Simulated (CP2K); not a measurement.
# C2H2Cl2Si (SMILES C#C[SiH](Cl)Cl) at BLYP-D3(BJ)/DZVP-MOLOPT-SR-GTH (core potential)

What is the vertical singlet–triplet gap of C2H2Cl2Si at BLYP-D3(BJ)/DZVP-MOLOPT-SR-GTH (core potential)? 

Program for the calculation: CP2K 2026.2.

1 further run of the same task is left out (set aside as unsound or not needed). Runs told in other sessions of the task aren't counted.

## 1. The structure to begin with

C2H2Cl2Si: 7 atoms, total charge 0, spin state singlet. As SMILES, `C#C[SiH](Cl)Cl`. The coordinates come from a PBE0-D4/def2-TZVP relaxation.

Bond lengths: C1–C2 1.205 Å, C2–Si3 1.807 Å, Si3–Cl4 2.037 Å, Si3–Cl5 2.037 Å, C1–H6 1.066 Å, Si3–H7 1.472 Å. Angles: C1–C2–Si3 179.1°, C2–Si3–Cl4 109.2°, C2–Si3–Cl5 109.2°, Cl4–Si3–Cl5 109.6°, C2–C1–H6 179.8°, C2–Si3–H7 111.4°, Cl4–Si3–H7 108.7°, Cl5–Si3–H7 108.7°.

## 2. The energy at BLYP-D3(BJ)/DZVP-MOLOPT-SR-GTH (core potential)

Contents of molecule.xyz:

```xyz
7

C      0.222100    -0.669300     1.881600
C      0.127700    -0.285200     0.743200
Si     0.012700     0.282700    -0.968900
Cl    -1.510600    -0.698400    -1.899200
Cl    -0.353700     2.286200    -0.986900
H      0.302500    -1.008200     2.889500
H      1.260700     0.024000    -1.705100
```

Contents of molecule.inp:

```
&GLOBAL
 PROJECT_NAME molecule
 RUN_TYPE ENERGY
 PRINT_LEVEL MEDIUM
&END

&FORCE_EVAL
 METHOD QS
 &DFT
  BASIS_SET_FILE_NAME BASIS_MOLOPT
  POTENTIAL_FILE_NAME GTH_POTENTIALS
  &QS
   METHOD GPW
   EPS_DEFAULT 1.0E-10
  &END
  &MGRID
   CUTOFF 400
   REL_CUTOFF 50
   NGRIDS 4
  &END
  &POISSON
   PERIODIC NONE
   POISSON_SOLVER MULTIPOLE
  &END
  &SCF
   SCF_GUESS ATOMIC
   EPS_SCF 1.0E-06
   MAX_SCF 30
   &OT
    MINIMIZER DIIS
    PRECONDITIONER FULL_ALL
   &END
   &OUTER_SCF
    EPS_SCF 1.0E-06
    MAX_SCF 10
   &END
  &END
  &XC
   &XC_FUNCTIONAL BLYP
   &END
   &VDW_POTENTIAL
    POTENTIAL_TYPE PAIR_POTENTIAL
    &PAIR_POTENTIAL
     TYPE DFTD3(BJ)
     PARAMETER_FILE_NAME dftd3.dat
     REFERENCE_FUNCTIONAL BLYP
     R_CUTOFF 15
    &END
   &END
  &END
  &PRINT
   &MOMENTS
    PERIODIC F
    REFERENCE COM
    MAX_MOMENT 1
   &END
   &MO_CUBES
    NLUMO 3
    NHOMO -1
    WRITE_CUBE F
   &END
   &HIRSHFELD OFF
   &END
  &END
 &END
 &SUBSYS
  &CELL
   ABC 9.8 10.3 11.8
   PERIODIC NONE
  &END
  &TOPOLOGY
   COORD_FILE_NAME molecule.xyz
   COORD_FILE_FORMAT XYZ
   &CENTER_COORDINATES
   &END
  &END
  &KIND C
   BASIS_SET DZVP-MOLOPT-SR-GTH-q4
   POTENTIAL GTH-BLYP-q4
  &END
  &KIND Si
   BASIS_SET DZVP-MOLOPT-SR-GTH-q4
   POTENTIAL GTH-BLYP-q4
  &END
  &KIND Cl
   BASIS_SET DZVP-MOLOPT-SR-GTH-q7
   POTENTIAL GTH-BLYP-q7
  &END
  &KIND H
   BASIS_SET DZVP-MOLOPT-SR-GTH-q1
   POTENTIAL GTH-BLYP-q1
  &END
 &END
&END
```

Command:

```bash
$ OMP_NUM_THREADS=1 cp2k.psmp -i molecule.inp -o molecule.out
```

What it wrote:

```text
CP2K| version string:                                       CP2K version 2026.2
[...]
 GLOBAL| Method name                                                        CP2K
[...]
 GLOBAL| Run type                                                         ENERGY
[...]
 DFT| Spin restricted Kohn-Sham (RKS) calculation                            RKS
 DFT| Multiplicity                                                             1
[...]
 DFT| Charge                                                                   0
[...]
 FUNCTIONAL| BECKE88:
 FUNCTIONAL| LYP:
[...]
 QS| Method:                                                                 GPW
[...]
 QS| Density cutoff [a.u.]:                                                200.0
[...]
 QS| Relative density cutoff [a.u.]:                                        25.0
[...]
                             - Atoms:                                          7
[...]
                             - Spherical basis functions:                     75
[...]
 Number of electrons:                                                         28
[...]
     1 OT DIIS     0.15E+00    1.1     0.29919333       -43.0519398716 -4.31E+01
[...]
    10 OT DIIS     0.15E+00    1.2     0.00000063       -46.3191253329 -1.31E-09
  *** SCF run converged in    10 steps ***
[...]
  Overlap energy of the core charge distribution:               0.00001396001841
  Self energy of the core charge distribution:               -107.20845405608637
  Core Hamiltonian energy:                                     27.04509942760443
  Hartree energy:                                              44.90085697959922
  Exchange-correlation energy:                                -11.03919297466532
  Dispersion energy:                                           -0.01744866933525
  Total energy:                                               -46.31912533286489
[...]
                     Mulliken Population Analysis
 #  Atom  Element  Kind  Atomic population                           Net charge
       1     C        1          3.930861                              0.069139
       2     C        1          4.036327                             -0.036327
       3     Si       2          3.874484                              0.125516
       4     Cl       3          7.117634                             -0.117634
       5     Cl       3          7.115253                             -0.115253
       6     H        4          0.972476                              0.027524
       7     H        4          0.952965                              0.047035
 # Total charge                             28.000000                  0.000000
[...]
  Dipole moment [Debye]
    X=  0.8260885E+00 Y= -0.7079874E+00 Z=  0.1349055E+01  Total=      1.7330948
[...]
 HOMO - LUMO gap [eV] :    5.710941
 ENERGY| Total FORCE_EVAL ( QS ) energy [hartree]            -46.319125332864893
[...]
```

Wall time 49 s (1 thread of Arm Neoverse V1, shared host); peak memory 0.9 GiB.

## 3. The triplet, same level

molecule.xyz is that of step 2.

Contents of mol.inp:

```
&FORCE_EVAL
 METHOD QUICKSTEP
 &DFT
  BASIS_SET_FILE_NAME BASIS_MOLOPT
  POTENTIAL_FILE_NAME GTH_POTENTIALS
  CHARGE 0
  MULTIPLICITY 3
  UKS T
  &QS
   METHOD GPW
   EPS_DEFAULT 1.0E-10
  &END QS
  &MGRID
   CUTOFF 400
   REL_CUTOFF 50
   NGRIDS 4
  &END MGRID
  &POISSON
   PERIODIC NONE
   POISSON_SOLVER MULTIPOLE
  &END POISSON
  &SCF
   SCF_GUESS ATOMIC
   EPS_SCF 1.0E-05
   MAX_SCF 40
   &OT ON
    MINIMIZER DIIS
    PRECONDITIONER FULL_ALL
   &END OT
   &OUTER_SCF
    EPS_SCF 1.0E-05
    MAX_SCF 2
   &END OUTER_SCF
  &END SCF
  &XC
   &XC_FUNCTIONAL BLYP
   &END XC_FUNCTIONAL
   &VDW_POTENTIAL
    POTENTIAL_TYPE PAIR_POTENTIAL
    &PAIR_POTENTIAL
     TYPE DFTD3(BJ)
     PARAMETER_FILE_NAME dftd3.dat
     REFERENCE_FUNCTIONAL BLYP
     R_CUTOFF 15
    &END PAIR_POTENTIAL
   &END VDW_POTENTIAL
  &END XC
  &PRINT
   &MOMENTS
    PERIODIC F
    REFERENCE COM
    MAX_MOMENT 1
   &END MOMENTS
   &MO_CUBES
    NLUMO 2
    NHOMO -1
    WRITE_CUBE F
   &END MO_CUBES
   &HIRSHFELD OFF
   &END HIRSHFELD
  &END PRINT
 &END DFT
 &SUBSYS
  &CELL
   ABC [angstrom] 9.8 10.3 11.8
   PERIODIC NONE
  &END CELL
  &TOPOLOGY
   COORD_FILE_NAME molecule.xyz
   COORD_FILE_FORMAT XYZ
   &CENTER_COORDINATES
   &END CENTER_COORDINATES
  &END TOPOLOGY
  &KIND C
   BASIS_SET DZVP-MOLOPT-SR-GTH-q4
   POTENTIAL GTH-BLYP-q4
  &END KIND
  &KIND Si
   BASIS_SET DZVP-MOLOPT-SR-GTH-q4
   POTENTIAL GTH-BLYP-q4
  &END KIND
  &KIND Cl
   BASIS_SET DZVP-MOLOPT-SR-GTH-q7
   POTENTIAL GTH-BLYP-q7
  &END KIND
  &KIND H
   BASIS_SET DZVP-MOLOPT-SR-GTH-q1
   POTENTIAL GTH-BLYP-q1
  &END KIND
 &END SUBSYS
&END FORCE_EVAL

&GLOBAL
 PROJECT_NAME mol
 RUN_TYPE ENERGY
 PRINT_LEVEL MEDIUM
&END GLOBAL
```

Command:

```bash
$ OMP_NUM_THREADS=1 cp2k.psmp -i mol.inp > mol.out 2>&1
```

What it wrote, shortened:

```text
CP2K| version string:                                       CP2K version 2026.2
[...]
 GLOBAL| Method name                                                        CP2K
[...]
 GLOBAL| Run type                                                         ENERGY
[...]
 DFT| Spin unrestricted (spin-polarized) Kohn-Sham calculation               UKS
 DFT| Multiplicity                                                             3
[...]
 DFT| Charge                                                                   0
[...]
 FUNCTIONAL| BECKE88:
 FUNCTIONAL| LYP:
[...]
 QS| Method:                                                                 GPW
[...]
 QS| Density cutoff [a.u.]:                                                200.0
[...]
 QS| Relative density cutoff [a.u.]:                                        25.0
[...]
                             - Atoms:                                          7
[...]
                             - Spherical basis functions:                     75
[...]
 Number of electrons:                                                         15
[...]
     1 OT DIIS     0.15E+00    2.2     0.12580823       -43.4884618459 -4.35E+01
[...]
    19 OT DIIS     0.15E+00    2.4     0.00000533       -46.1386297177 -4.42E-07
  *** SCF run converged in    19 steps ***
[...]
  Overlap energy of the core charge distribution:               0.00001396001841
  Self energy of the core charge distribution:               -107.20845405608637
  Core Hamiltonian energy:                                     27.30803905843709
  Hartree energy:                                              44.85235369601588
  Exchange-correlation energy:                                -11.07313370676821
  Dispersion energy:                                           -0.01744866933525
  Total energy:                                               -46.13862971771845
[...]
                     Mulliken Population Analysis
 #  Atom  Element  Kind  Atomic population (alpha,beta) Net charge  Spin moment
       1     C        1         2.412345     1.492644     0.095011     0.919701
       2     C        1         2.365137     1.624215     0.010648     0.740921
       3     Si       2         2.083943     1.890555     0.025503     0.193388
[...]
  Dipole moment [Debye]
    X=  0.7182733E+00 Y= -0.8479313E+00 Z=  0.1966275E+01  Total=      2.2585706
[...]
 HOMO - LUMO gap [eV] :    1.082456
 ENERGY| Total FORCE_EVAL ( QS ) energy [hartree]            -46.138629717718452
[...]
```

Wall time 2.4 min (1 thread of Arm Neoverse V1, shared host); peak memory 1.1 GiB.

## 4. What came out

At BLYP-D3(BJ)/DZVP-MOLOPT-SR-GTH (core potential):

| quantity | value |
| --- | --- |
| singlet: total energy | -46.31913 Eh |
| singlet: dipole moment | 1.73 D |
| singlet: HOMO energy | -7.13 eV |
| singlet: LUMO energy | -1.42 eV |
| singlet: HOMO–LUMO gap | 5.71 eV |
| singlet: dispersion energy | -45.81 kJ/mol |
| triplet: total energy | -46.13863 Eh |
| triplet: dipole moment | 2.26 D |
| triplet: HOMO energy (highest over α and β) | -2.50 eV |
| triplet: dispersion energy | -45.81 kJ/mol |
| triplet: ⟨S²⟩ | 2.005 |
| vertical energy of the triplet above the singlet | 4.912 eV |

**Reading.** At this shape the triplet lies 4.91 eV (113 kcal/mol) above the singlet.
